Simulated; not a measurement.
# Li6Te2O: from a guess to a relaxed structure, part 2 of 3

Aim: relax a trial structure of Li6Te2O and see where it ends.

DFT PBE, scalar-relativistic, plane waves, PAW. Earlier steps stand in the parts before.

### 3 Coarse relaxation

The input, input.yaml:

```yaml
crystal:
  lattice:
    - [4.29924022, 0.0, 0.0]
    - [0.0, 4.29924022, 0.0]
    - [0.0, 0.0, 8.59258679]
  atoms:
    - { symbol: Li, position: [0.5, 0.0, 0.22138301] }
    - { symbol: Li, position: [0.5, 0.0, 0.77861699] }
    - { symbol: Li, position: [0.0, 0.5, 0.22138301] }
    - { symbol: Li, position: [0.0, 0.5, 0.77861699] }
    - { symbol: Li, position: [0.0, 0.0, 0.5] }
    - { symbol: Li, position: [0.0, 0.0, 0.0] }
    - { symbol: Te, position: [0.0, 0.0, 0.25808901] }
    - { symbol: Te, position: [0.0, 0.0, 0.74191099] }
    - { symbol: O, position: [0.5, 0.5, 0.0] }
basis:
  ecutwfc: 420
kpoints:
  mp_grid: { grid: [4, 4, 2] }
hamiltonian:
  xc: pbe
scf:
  occupations: { method: gaussian, width: 0.1 }
  lower_state_search: "off"
output:
  forces: true
  stress: true
  eigenvalues: true
relax:
  adjacent_minimum: "off"
  f_tol: 0.04
  max_steps: 70
  cell: { stress_tol: 0.4 }
```

Started as:

```
> dft run input.yaml --threads 1 --pin off --max-ram 2048MiB --backend cpu --events-out ev --progress --plain --runs-dir out
```

Output:

```text
Warning: RAYON_NUM_THREADS=1 ignored (pool sized by the plan → 1); use --threads N
Engine: dft, x86_64-unknown-linux-gnu
Pseudopotentials: kind: paw
Pseudopotential: Li, paw, valence charge 3, recommended cutoff 420 eV (normal), Li.paw
Pseudopotential: Te, paw, valence charge 16, recommended cutoff 420 eV (normal), Te.paw
Pseudopotential: O, paw, valence charge 6, recommended cutoff 420 eV (normal), O.paw
Functional definition: PBE
  parameter kappa = 0.804
  parameter beta = 0.06672455060314922
  exchange = pbe_x(kappa = kappa, mu = beta*pi^2/3)
  correlation = pbe_c(beta = beta)
Crystal: 9 atoms, lattice volume = 158.821 Å³
Basis set: ecut = 420 eV, 3093 PW (Γ), exchange–correlation on 60×60×120 points (8 copies of the dense FFT grid, shifted against one another)
Bands: 37, of which v1, the nominal top of the filled ones, is band 28 counted from 1 (27 counted from 0)
Symmetry: 16 space group operations
Space group: P4/mmm (ITA 123), of the structure as read, at distance tolerance 5.4e-5 Å
k-points: 12 of 32
Non-local potential: Li, projectors of the file, l = 0: 3, l = 1: 2, l = 2: 1
Non-local potential: Te, projectors of the file, l = 0: 2, l = 1: 2, l = 2: 2, l = 3: 2
Non-local potential: O, projectors of the file, l = 0: 2, l = 1: 2, l = 2: 1
PAW form: soft (Blöchl's): semilocal exchange-correlation on the pseudo side does not see the compensation charge
PAW one-centre angular grid: Li, 110 points (default); XC on 64 Gauss nodes
PAW one-centre angular grid: Te, 590 points (default); XC on 64 Gauss nodes
PAW one-centre angular grid: O, 110 points (default); XC on 64 Gauss nodes
Initial density: superposition of atomic densities (neutral atoms: chi_scale 0, normalization atom), corrected by the library's trained network
Initial wavefunctions: pseudopotential atomic-orbital guess
Functional: x = pbe(κ = 0.804, μ = 0.2195149727645171), c = pbe(β = 0.06672455060314922)
SCF iter   1: F=—  HF=-15752.664428 eV  |F-HF|=—  |Δ(HF+E_count)|=         —  Δρ=5.46e-3  dr2=9.19e-2  ethr=1.77e-3  ⟨swp⟩=9.4  Hψ=2340  notcnv=0  defer=1
preconditioner: auto → Resta (q_TF=auto, 2.293 Å⁻¹)  ε∞=3.3  [insulator: Δε(μ)=1.007 eV  Ē_g=9.459 eV  σ=0.100 eV  W_gap=1.00  n_scr=38 (ndim 8)  ℏωp=14.4 eV  f_vac=0.110  D(μ)=0.00/eV (n_scr^D=0)  ε∞_Penn≈3.3]
SCF iter   2: F=—  HF=-15752.658809 eV  |F-HF|=—  |Δ(HF+E_count)|=   5.62e-3  Δρ=6.86e-3  dr2=8.42e-2  ethr=1.64e-4  ⟨swp⟩=2.0  Hψ=738  notcnv=0  defer=20
SCF iter   3: F=—  HF=-15752.649503 eV  |F-HF|=—  |Δ(HF+E_count)|=   9.31e-3  Δρ=1.85e-3  dr2=1.13e-2  ethr=1.50e-4  ⟨swp⟩=2.0  Hψ=588  notcnv=0  defer=20
SCF iter   4: F=—  HF=-15752.648458 eV  |F-HF|=—  |Δ(HF+E_count)|=   1.04e-3  Δρ=7.07e-4  dr2=1.57e-3  ethr=2.01e-5  ⟨swp⟩=1.5  Hψ=518  notcnv=0  defer=25
SCF iter   5: F=—  HF=-15752.648564 eV  |F-HF|=—  |Δ(HF+E_count)|=   1.05e-4  Δρ=1.92e-4  dr2=8.23e-5  ethr=2.80e-6  ⟨swp⟩=2.2  Hψ=539  notcnv=0  defer=27
SCF iter   6: F=—  HF=-15752.648747 eV  |F-HF|=—  |Δ(HF+E_count)|=   1.83e-4  Δρ=7.50e-5  dr2=1.27e-5  ethr=1.47e-7  ⟨swp⟩=2.0  Hψ=561  notcnv=0  defer=30
SCF iter   7: F=—  HF=-15752.648754 eV  |F-HF|=—  |Δ(HF+E_count)|=   6.80e-6  Δρ=1.08e-5  dr2=3.53e-7  ethr=2.27e-8  ⟨swp⟩=2.0  Hψ=528  notcnv=0  defer=30
SCF iter   8: F=-15752.648755 eV  HF=-15752.648755 eV  |F-HF|=9.63e-8  |Δ(HF+E_count)|=   7.71e-7  Δρ=3.19e-6  dr2=3.37e-8  ethr=1.79e-10  ⟨swp⟩=11.5  Hψ=2071  notcnv=0
SCF 1 converged in 8 iterations: F = -15752.648755 eV  dr2 = 3.37e-8
relax step   1: F+E_penalty+E_count = -15752.64875471 eV  Δ(F+E_penalty+E_count) = +0.000e0 eV  max|allowed force component| = 1.640e0 eV/Å  Δτ_max = 0.0000 Å  P = +23.132 GPa  Ω = 158.821 Å³  (8 SCF iters, dr2 threshold 1.00e-7 eV, accepted)
Crystal: 9 atoms, lattice volume = 180.381 Å³
Basis set: ecut = 420 eV, 3543 PW (Γ), exchange–correlation on 60×60×120 points (8 copies of the dense FFT grid, shifted against one another)
Initial density: handed on by an earlier stage of this run
Initial wavefunctions: those handed on with the density
iter 1 solved again at ethr=2.17e-3 eV; its pass at ethr=3.10e-3 eV (dr2=1.22e0 eV) is discarded
SCF iter   1: F=—  HF=-15755.961339 eV  |F-HF|=—  |Δ(HF+E_count)|=         —  Δρ=1.78e-2  dr2=1.22e0  ethr=2.17e-3  ⟨swp⟩=1.1  Hψ=2300  notcnv=0
preconditioner: auto → Resta (q_TF=auto, 2.245 Å⁻¹)  ε∞=3.1  [insulator: Δε(μ)=1.990 eV  Ē_g=9.254 eV  σ=0.100 eV  W_gap=1.00  n_scr=38 (ndim 8)  ℏωp=13.5 eV  f_vac=0.149  D(μ)=0.00/eV (n_scr^D=0)  ε∞_Penn≈3.1  vacuum switching on, ρ_ref=6.2e-3 e/Å³]
SCF iter   2: F=—  HF=-15755.917460 eV  |F-HF|=—  |Δ(HF+E_count)|=   4.39e-2  Δρ=2.53e-2  dr2=1.20e0  ethr=2.17e-3  ⟨swp⟩=3.2  Hψ=781  notcnv=0  defer=2
SCF iter   3: F=—  HF=-15755.774016 eV  |F-HF|=—  |Δ(HF+E_count)|=   1.43e-1  Δρ=3.88e-3  dr2=5.93e-2  ethr=2.14e-3  ⟨swp⟩=2.0  Hψ=650  notcnv=0  defer=25
SCF iter   4: F=—  HF=-15755.760396 eV  |F-HF|=—  |Δ(HF+E_count)|=   1.36e-2  Δρ=2.20e-3  dr2=1.11e-2  ethr=1.06e-4  ⟨swp⟩=2.0  Hψ=558  notcnv=0  defer=30
SCF iter   5: F=—  HF=-15755.760566 eV  |F-HF|=—  |Δ(HF+E_count)|=   1.70e-4  Δρ=4.43e-4  dr2=6.76e-4  ethr=1.98e-5  ⟨swp⟩=2.0  Hψ=684  notcnv=0  defer=36
SCF iter   6: F=—  HF=-15755.761412 eV  |F-HF|=—  |Δ(HF+E_count)|=   8.46e-4  Δρ=9.16e-5  dr2=2.79e-5  ethr=1.21e-6  ⟨swp⟩=2.0  Hψ=500  notcnv=0  defer=36
SCF iter   7: F=—  HF=-15755.761447 eV  |F-HF|=—  |Δ(HF+E_count)|=   3.51e-5  Δρ=4.19e-5  dr2=5.95e-6  ethr=4.98e-8  ⟨swp⟩=3.0  Hψ=769  notcnv=0  defer=36
SCF iter   8: F=-15755.761450 eV  HF=-15755.761451 eV  |F-HF|=5.77e-8  |Δ(HF+E_count)|=   3.53e-6  Δρ=7.79e-6  dr2=2.54e-7  ethr=1.61e-9  ⟨swp⟩=9.1  Hψ=2361  notcnv=0
SCF 2 converged in 8 iterations: F = -15755.761450 eV  dr2 = 2.54e-7
relax step   2: F+E_penalty+E_count = -15755.76145047 eV  Δ(F+E_penalty+E_count) = -3.113e0 eV  max|allowed force component| = 1.458e0 eV/Å  Δτ_max = 0.1144 Å  P = +12.654 GPa  Ω = 180.381 Å³  energy of the carried Pulay correction = -1.052e-2 eV  (8 SCF iters, dr2 threshold 9.00e-7 eV, accepted)
Crystal: 9 atoms, lattice volume = 197.533 Å³
Basis set: ecut = 420 eV, 3871 PW (Γ), exchange–correlation on 60×60×120 points (8 copies of the dense FFT grid, shifted against one another)
iter 1 solved again at ethr=1.21e-3 eV; its pass at ethr=3.10e-3 eV (dr2=6.76e-1 eV) is discarded
SCF iter   1: F=—  HF=-15758.039597 eV  |F-HF|=—  |Δ(HF+E_count)|=         —  Δρ=1.35e-2  dr2=6.81e-1  ethr=1.21e-3  ⟨swp⟩=1.0  Hψ=2382  notcnv=0
preconditioner: auto → Resta (q_TF=auto, 2.211 Å⁻¹)  ε∞=3.4  [insulator: Δε(μ)=2.030 eV  Ē_g=7.984 eV  σ=0.100 eV  W_gap=1.00  n_scr=38 (ndim 8)  ℏωp=12.4 eV  f_vac=0.172  D(μ)=0.00/eV (n_scr^D=0)  ε∞_Penn≈3.4  vacuum switching on, ρ_ref=4.6e-3 e/Å³]
SCF iter   2: F=—  HF=-15758.002688 eV  |F-HF|=—  |Δ(HF+E_count)|=   3.69e-2  Δρ=1.47e-2  dr2=4.14e-1  ethr=1.21e-3  ⟨swp⟩=3.1  Hψ=780  notcnv=0  defer=2
SCF iter   3: F=—  HF=-15757.956732 eV  |F-HF|=—  |Δ(HF+E_count)|=   4.60e-2  Δρ=5.11e-3  dr2=7.69e-2  ethr=7.39e-4  ⟨swp⟩=2.0  Hψ=741  notcnv=0  defer=21
SCF iter   4: F=—  HF=-15757.948284 eV  |F-HF|=—  |Δ(HF+E_count)|=   8.45e-3  Δρ=1.64e-3  dr2=8.30e-3  ethr=1.37e-4  ⟨swp⟩=1.9  Hψ=437  notcnv=0  defer=21
SCF iter   5: F=—  HF=-15757.948829 eV  |F-HF|=—  |Δ(HF+E_count)|=   5.45e-4  Δρ=3.43e-4  dr2=5.39e-4  ethr=1.48e-5  ⟨swp⟩=2.0  Hψ=511  notcnv=0  defer=24
SCF iter   6: F=—  HF=-15757.949521 eV  |F-HF|=—  |Δ(HF+E_count)|=   6.92e-4  Δρ=8.25e-5  dr2=3.18e-5  ethr=9.62e-7  ⟨swp⟩=2.0  Hψ=611  notcnv=0  defer=37
SCF iter   7: F=—  HF=-15757.949569 eV  |F-HF|=—  |Δ(HF+E_count)|=   4.86e-5  Δρ=2.15e-5  dr2=1.78e-6  ethr=5.68e-8  ⟨swp⟩=3.0  Hψ=691  notcnv=0  defer=37
SCF iter   8: F=-15757.949571 eV  HF=-15757.949571 eV  |F-HF|=4.93e-8  |Δ(HF+E_count)|=   1.82e-6  Δρ=6.48e-6  dr2=1.61e-7  ethr=1.61e-9  ⟨swp⟩=10.8  Hψ=2230  notcnv=0
SCF 3 converged in 8 iterations: F = -15757.949571 eV  dr2 = 1.61e-7
relax step   3: F+E_penalty+E_count = -15757.94957100 eV  Δ(F+E_penalty+E_count) = -2.188e0 eV  max|allowed force component| = 1.157e0 eV/Å  Δτ_max = 0.1922 Å  P = +6.196 GPa  Ω = 197.533 Å³  energy of the carried Pulay correction = -1.798e-2 eV  (8 SCF iters, dr2 threshold 9.00e-7 eV, accepted)
[... from here on, the SCF cycles and remarks between the steps are left out ...]
relax step   4: F+E_penalty+E_count = -15759.16634912 eV  Δ(F+E_penalty+E_count) = -1.217e0 eV  max|allowed force component| = 6.642e-1 eV/Å  Δτ_max = 0.1950 Å  P = +2.346 GPa  Ω = 208.122 Å³  energy of the carried Pulay correction = -2.225e-2 eV  (8 SCF iters, dr2 threshold 9.00e-7 eV, accepted)
relax step   5: F+E_penalty+E_count = -15759.69692915 eV  Δ(F+E_penalty+E_count) = -5.306e-1 eV  max|allowed force component| = 6.508e-1 eV/Å  Δτ_max = 0.1947 Å  P = -0.067 GPa  Ω = 212.654 Å³  energy of the carried Pulay correction = -2.400e-2 eV  (8 SCF iters, dr2 threshold 9.00e-7 eV, accepted)
relax step   6: F+E_penalty+E_count = -15759.80488837 eV  Δ(F+E_penalty+E_count) = -1.080e-1 eV  max|allowed force component| = 2.247e-1 eV/Å  Δτ_max = 0.0277 Å  P = +0.157 GPa  Ω = 206.683 Å³  energy of the carried Pulay correction = -2.168e-2 eV  (7 SCF iters, dr2 threshold 9.00e-7 eV, accepted)
relax step   7: F+E_penalty+E_count = -15759.82282016 eV  Δ(F+E_penalty+E_count) = -1.793e-2 eV  max|allowed force component| = 7.606e-2 eV/Å  Δτ_max = 0.0365 Å  P = +0.109 GPa  Ω = 204.434 Å³  energy of the carried Pulay correction = -2.079e-2 eV  (7 SCF iters, dr2 threshold 9.00e-7 eV, accepted)
relax step   8: F+E_penalty+E_count = -15759.82366666 eV  Δ(F+E_penalty+E_count) = -8.465e-4 eV  max|allowed force component| = 2.296e-2 eV/Å  Δτ_max = 0.0077 Å  P = +0.082 GPa  Ω = 205.285 Å³  energy of the carried Pulay correction = -2.113e-2 eV  (6 SCF iters, dr2 threshold 3.62e-7 eV, accepted)
relax step   9: F+E_penalty+E_count = -15759.98768799 eV  Δ(F+E_penalty+E_count) = -1.640e-1 eV  max|allowed force component| = 2.772e-2 eV/Å  Δτ_max = 0.0000 Å  P = +1.015 GPa  Ω = 205.285 Å³  stress off target by 2.05e0 GPa  SCF on the basis re-selected at this cell (its energy is not comparable with the rows above)  (8 SCF iters)
relax step  10: F+E_penalty+E_count = -15760.01443157 eV  Δ(F+E_penalty+E_count) = -2.674e-2 eV  max|allowed force component| = 1.476e-1 eV/Å  Δτ_max = 0.0159 Å  P = -0.171 GPa  Ω = 212.934 Å³  energy of the carried Pulay correction = -3.908e-3 eV  (7 SCF iters, dr2 threshold 9.00e-7 eV, accepted)
relax step  11: F+E_penalty+E_count = -15760.01889947 eV  Δ(F+E_penalty+E_count) = -4.468e-3 eV  max|allowed force component| = 1.156e-2 eV/Å  Δτ_max = 0.0185 Å  P = +0.017 GPa  Ω = 212.275 Å³  energy of the carried Pulay correction = -3.513e-3 eV  (6 SCF iters, dr2 threshold 9.00e-7 eV, accepted)
iter 1 solved again at ethr=1.75e-6 eV; its pass at ethr=3.10e-3 eV (dr2=9.78e-4 eV) is discarded
SCF iter   1: F=—  HF=-15760.018676 eV  |F-HF|=—  |Δ(HF+E_count)|=         —  Δρ=2.04e-4  dr2=8.29e-6  ethr=1.75e-6  ⟨swp⟩=3.2  Hψ=3185  notcnv=0
preconditioner: auto → Resta (q_TF=auto, 2.185 Å⁻¹)  ε∞=3.5  [insulator: Δε(μ)=1.617 eV  Ē_g=7.527 eV  σ=0.100 eV  W_gap=1.00  n_scr=38 (ndim 8)  ℏωp=12.0 eV  f_vac=0.193  D(μ)=0.00/eV (n_scr^D=0)  ε∞_Penn≈3.5]
SCF iter   2: F=—  HF=-15760.021451 eV  |F-HF|=—  |Δ(HF+E_count)|=   2.78e-3  Δρ=1.09e-4  dr2=8.41e-6  ethr=1.48e-8  ⟨swp⟩=2.8  Hψ=845  notcnv=0
SCF iter   3: F=—  HF=-15760.022210 eV  |F-HF|=—  |Δ(HF+E_count)|=   7.59e-4  Δρ=6.87e-5  dr2=1.34e-6  ethr=1.48e-8  ⟨swp⟩=2.1  Hψ=586  notcnv=0
SCF iter   4: F=—  HF=-15760.022723 eV  |F-HF|=—  |Δ(HF+E_count)|=   5.13e-4  Δρ=2.96e-5  dr2=2.48e-7  ethr=2.39e-9  ⟨swp⟩=2.8  Hψ=618  notcnv=0
SCF iter   5: F=—  HF=-15760.022847 eV  |F-HF|=—  |Δ(HF+E_count)|=   1.24e-4  Δρ=7.27e-6  dr2=2.93e-8  ethr=4.42e-10  ⟨swp⟩=2.8  Hψ=618  notcnv=0
SCF iter   6: F=-15760.022855 eV  HF=-15760.022855 eV  |F-HF|=1.14e-7  |Δ(HF+E_count)|=   7.78e-6  Δρ=1.02e-6  dr2=2.24e-9  ethr=1.03e-11  ⟨swp⟩=5.2  Hψ=1888  notcnv=0
SCF 12 converged in 6 iterations: F = -15760.022855 eV  dr2 = 2.24e-9
relax step  12: F+E_penalty+E_count = -15760.02285505 eV  Δ(F+E_penalty+E_count) = -3.956e-3 eV  max|allowed force component| = 1.183e-2 eV/Å  Δτ_max = 0.0000 Å  P = +0.021 GPa  Ω = 212.275 Å³  stress off target by 4.95e-2 GPa  SCF on the basis re-selected at this cell (its energy is not comparable with the rows above)  (6 SCF iters)
basis re-selected at this cell: Δ(F+E_penalty+E_count) = -3.956e-3 eV, ΔP = +0.005 GPa vs the last step (what re-selecting the basis moved, of the pressure what is left beyond the Pulay correction that the steps carried, after the strain that the cell walked since its last selection, with what the two solves' SCF thresholds leave and, on support functions, any second-order correction that the steps lacked; it is no measure of the basis error at this ecutwfc). This SCF's stress stands 4.95e-2 GPa from its target on what of the cell is left free (relax.cell.stress_tol is 4.00e-1 GPa) and its largest allowed force component is 1.18e-2 eV/Å (relax.f_tol is 4.00e-2 eV/Å): within both
SCF converged after 6 iterations
Free energy (F): -15760.022855 eV
Harris-Foulkes:  -15760.022855 eV  (|F-HF|=1.14e-7)
Internal energy: -15760.022855 eV  (E = F + TS)
E sigma→0 (E₀):  -15760.022855 eV
Fermi energy:    2.640097 eV
--- Per-component energies (eV) ---
  E_band       = -1229.540514
  E_kinetic    = 664.680955
  E_local      = -5545.435079  (includes V_loc(G=0)·N_el)
  E_nonlocal   = -770.093098
  E_hartree    = 2840.374468
  E_xc         = -387.397189
  E_vxc        = -386.162172  (∫ρ·V_xc dr)
  E_paw        = -9609.364438  (= ΣΔE_a)
  E_vpaw       = -873.279370  (= ΣTr[D̂ρ^β])
  E_aug_tail   = 0.002047  (compensation charges beyond the density's cutoff)
  E_ewald      = -2952.790522
  E_smearing   = -0.000000  (= −TS)
  E_closure    = -0.000000  (closes the sum)
  Σ components = -15760.022855   (vs F -15760.022855, Δ=0.00e0)
--- Forces (eV/Å), atoms counted from 1 ---
  atom   1  Li    -0.00000000    -0.00000000    -0.00224326
  atom   2  Li     0.00000000     0.00000000     0.00224326
  atom   3  Li     0.00000000     0.00000000    -0.00224326
  atom   4  Li    -0.00000000    -0.00000000     0.00224326
  atom   5  Li     0.00000000     0.00000000     0.00000000
  atom   6  Li     0.00000000     0.00000000     0.00000000
  atom   7  Te     0.00000000     0.00000000     0.01183384
  atom   8  Te    -0.00000000    -0.00000000    -0.01183384
  atom   9  O     -0.00000000    -0.00000000     0.00000000
  max |Σ_I F_I| component: 1.73e-18 eV/Å
--- Stress (GPa, compression-positive) ---
        0.049472       0.000000      -0.000000
        0.000000       0.049472      -0.000000
       -0.000000      -0.000000      -0.035148
  P = ⅓ Tr σ = 0.0213 GPa (0.213 kbar)
--- Band table (eV; the first three rows and the last of 12) ---
  k-point 0: bands = ["-44.5864", "-44.5064", "-43.2616", "-43.2554", "-43.2531", "-43.2466", "-33.0695", "-33.0688", "-33.0462", "-33.0462", "-33.0462", "-33.0462", "-32.9990", "-32.9990", "-32.9871", "-32.9871", "-13.0245", "-7.7915", "-7.7744", "-0.3925", "-0.1330", "0.5191", "0.5191", "1.4711", "1.4711", "1.5481", "1.7819", "1.7819", "3.4480", "5.7436", "6.4930", "6.6650", "6.6650", "7.0576", "7.6172", "7.7456", "7.9203"]
  k-point 1: bands = ["-44.5864", "-44.5064", "-43.2616", "-43.2554", "-43.2531", "-43.2466", "-33.0693", "-33.0690", "-33.0462", "-33.0462", "-33.0462", "-33.0462", "-32.9990", "-32.9990", "-32.9871", "-32.9871", "-13.0245", "-7.7872", "-7.7786", "-0.2756", "-0.2628", "0.5289", "0.5289", "1.4159", "1.4159", "1.4945", "1.8279", "1.8279", "3.8758", "5.2251", "6.2714", "6.6059", "6.9788", "6.9788", "7.6516", "7.7029", "7.7188"]
  k-point 2: bands = ["-44.5863", "-44.5064", "-43.2604", "-43.2544", "-43.2540", "-43.2479", "-33.0694", "-33.0687", "-33.0462", "-33.0462", "-33.0460", "-33.0459", "-32.9988", "-32.9988", "-32.9872", "-32.9872", "-13.0179", "-7.7237", "-7.7106", "-0.5790", "-0.0466", "0.4494", "0.4653", "0.7313", "1.0891", "1.5994", "1.7086", "1.7367", "3.9082", "5.0416", "6.5483", "6.7116", "7.1535", "7.2213", "7.8481", "8.1689", "8.3639"]
  k-point 11: bands = ["-44.5858", "-44.5063", "-43.2576", "-43.2576", "-43.2509", "-43.2509", "-33.0689", "-33.0686", "-33.0457", "-33.0457", "-33.0457", "-33.0457", "-32.9983", "-32.9983", "-32.9874", "-32.9874", "-12.9982", "-7.5294", "-7.5193", "-0.0741", "-0.0741", "-0.0672", "0.1025", "0.3932", "0.3932", "0.9092", "0.9092", "1.1321", "5.1231", "5.9242", "5.9242", "5.9825", "6.0826", "6.0826", "6.1620", "7.5430", "8.7368"]
--- Relaxed structure (10 steps of the walk, 10 accepted, 2 SCFs on fresh bases) ---
  F+E_penalty+E_count = -15760.02285505 eV   max|allowed force component| = 1.183e-2 eV/Å   (the final SCF, on the basis selected at the relaxed cell)
  cell:  # Å, volume = 212.2746 Å³
    - [4.467789443882297, 1.794140198371299e-33, -9.442623293796125e-34]
    - [1.0296596877470438e-33, 4.467789443882297, 7.382014930715464e-34]
    - [-6.64884634686372e-34, 1.4753910163514535e-33, 10.634391423767424]
  atoms:
    - { symbol: Li, position: [0.5, -5.805720208021685e-35, 0.13399370481454764] }
    - { symbol: Li, position: [0.5, -2.372451372346972e-34, 0.8660062951854521] }
    - { symbol: Li, position: [5.477282015740855e-33, 0.5, 0.13399370481454764] }
    - { symbol: Li, position: [5.636349230275955e-33, 0.5, 0.8660062951854521] }
    - { symbol: Li, position: [-1.556978015829221e-32, 1.277802853553869e-34, 0.4999999999999999] }
    - { symbol: Li, position: [-1.0002447979303534e-32, 1.6382785824779214e-34, -1.7945427387303645e-19] }
    - { symbol: Te, position: [1.5227101232547113e-33, -1.3785182945369645e-34, 0.25749110652600965] }
    - { symbol: Te, position: [2.0322731971780155e-33, -1.3715187658199922e-34, 0.7425088934739902] }
    - { symbol: O, position: [0.5, 0.5, -1.7945427387303638e-19] }
```

Run time: 56 s. Hardware: 1 thread of Intel Xeon Platinum 8488C (Sapphire Rapids), shared host; peak memory 0.52 GiB.

The steps of the relaxation:

```
step  E - E(step 1) (eV/cell)  largest force component (eV/Å)  pressure (GPa)  volume (Å³)
   1                   0.0000                          1.6396           23.13       158.82
   2                  -3.1127                          1.4580           12.65       180.38
   3                  -5.3008                          1.1575            6.20       197.53
   4                  -6.5176                          0.6642            2.35       208.12
   5                  -7.0482                          0.6508           -0.07       212.65
   6                  -7.1561                          0.2247            0.16       206.68
   7                  -7.1741                          0.0761            0.11       204.43
   8                  -7.1749                          0.0230            0.08       205.28
   9                  -7.3389                          0.0277            1.02       205.28
  10                  -7.3657                          0.1476           -0.17       212.93
  11                  -7.3701                          0.0116            0.02       212.27
  12                  -7.3741                          0.0118            0.02       212.27
```

Step 1 is the start. Steps 9, 12 each repeat the geometry before them on a plane-wave basis chosen anew, so the energy can jump there without any move.

|  | before | after | change |
| --- | --- | --- | --- |
| a (Å) | 4.299 | 4.468 | +3.9 % |
| b (Å) | 4.299 | 4.468 | +3.9 % |
| c (Å) | 8.593 | 10.634 | +23.8 % |
| volume (Å³/atom) | 17.65 | 23.59 | +33.7 % |
| shortest distance (Å) | 2.079 | 2.579 | +24.1 % |
| space group (0.01 Å) | P4/mmm | P4/mmm | same |

The run keeps the 16 symmetry operations of the start, so it could not have lowered the symmetry.

(Continued in part 3 of 3.)
